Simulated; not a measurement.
# YTmO3: one candidate of a structure search

Aim: relax a trial structure of YTmO3 and see where it ends.

Program: an electronic-structure code. Level of theory: DFT PBE, scalar-relativistic, plane waves, PAW; 4f electrons in the core of a trivalent norm-conserving potential. These are calculated values, not measurements.

### Step 1. The structure to begin with

Symmetry: Pm-3m, No. 221, cubic system. The conventional cell has a = 3.944 Å, b = 3.944 Å, c = 3.944 Å, α = 90.00°, β = 90.00°, γ = 90.00°. Y (site symmetry m-3m) is surrounded by 12 O at 2.79 Å. Tm (site symmetry m-3m) is surrounded by 6 O at 1.97 Å. O (site symmetry 4/mmm) is surrounded by 2 Tm at 1.97 Å and 4 Y at 2.79 Å.

As a file:

```
CELL_PARAMETERS angstrom
3.94398 0.00000 0.00000
0.00000 3.94398 0.00000
0.00000 0.00000 3.94398
ATOMIC_POSITIONS crystal
Y 0.50000 0.50000 0.50000
Tm 0.00000 0.00000 0.00000
O 0.50000 0.00000 0.00000
O 0.00000 0.50000 0.00000
O 0.00000 0.00000 0.50000
```

The cell is invented: species swapped into a database cell of BaTiO3 (Pm-3m, No. 221), with Y on the Ba sites and Tm on the Ti sites. Lengths come from tabulated atomic sizes and are only a guess.

### Step 2. Probe: one point on a coarse mesh

Contents of input.yaml:

```yaml
crystal:
  lattice:
    - [3.9439791, 0.0, 0.0]
    - [0.0, 3.9439791, 0.0]
    - [0.0, 0.0, 3.9439791]
  atoms:
    - { symbol: "Y", position: [0.5, 0.5, 0.5] }
    - { symbol: Tm, position: [0.0, 0.0, 0.0] }
    - { symbol: O, position: [0.5, 0.0, 0.0] }
    - { symbol: O, position: [0.0, 0.5, 0.0] }
    - { symbol: O, position: [0.0, 0.0, 0.5] }
basis:
  ecutwfc: 690
kpoints:
  mp_grid: { grid: [4, 4, 4] }
hamiltonian:
  xc: pbe
  pseudopotentials:
    kind: paw
    paw: { Tm: "pseudopotentials/pbe/nc/lanthanide_3plus/Tm.nc.paw" }
scf:
  occupations: { method: gaussian, width: 0.1 }
  lower_state_search: "off"
output:
  forces: true
  stress: true
  eigenvalues: true
```

On the command line:

```bash
dft run input.yaml --threads 1 --pin off --max-ram 2560MiB --backend cpu --events-out ev --progress --plain --runs-dir out
```

What it wrote, shortened:

```text
[...]
SCF converged after 8 iterations
Free energy (F): -6804.079791 eV
[...]
E sigma→0 (E₀):  -6804.079791 eV
Fermi energy:    13.122003 eV
[...]
--- Forces (eV/Å), atoms counted from 1 ---
  atom   1  Y      0.00000000    -0.00000000     0.00000000
  atom   2  Tm    -0.00000000     0.00000000     0.00000000
  atom   3  O      0.00000000    -0.00000000    -0.00000000
  atom   4  O      0.00000000    -0.00000000    -0.00000000
  atom   5  O      0.00000000    -0.00000000    -0.00000000
[...]
--- Stress (GPa, compression-positive) ---
       40.877817       0.000000       0.000000
        0.000000      40.877817      -0.000000
        0.000000      -0.000000      40.877817
  P = ⅓ Tr σ = 40.8778 GPa (408.778 kbar)
--- Band table (eV; the first three rows and the last of 10) ---
  k-point 0: bands = ["-35.2333", "-31.2554", "-11.1060", "-11.1060", "-11.1060", "-9.1331", "-9.1331", "-9.1331", "-5.5559", "-5.0376", "-5.0376", "9.6386", "9.6386", "9.6386", "10.1279", "10.1279", "10.1279", "12.5180", "12.5180", "12.5180", "13.7218", "13.7218", "14.7303", "14.7303", "14.7303"]
[...]
```

Wall time 3.8 s (1 thread of Arm Neoverse N1, shared host); peak memory 0.33 GiB.

From the probe: pressure 40.9 GPa, largest force 0.00 eV/Å, gap on this mesh 1.20 eV. A cheap, loose relaxation comes first.

(Part 1 of 3 ends here.)
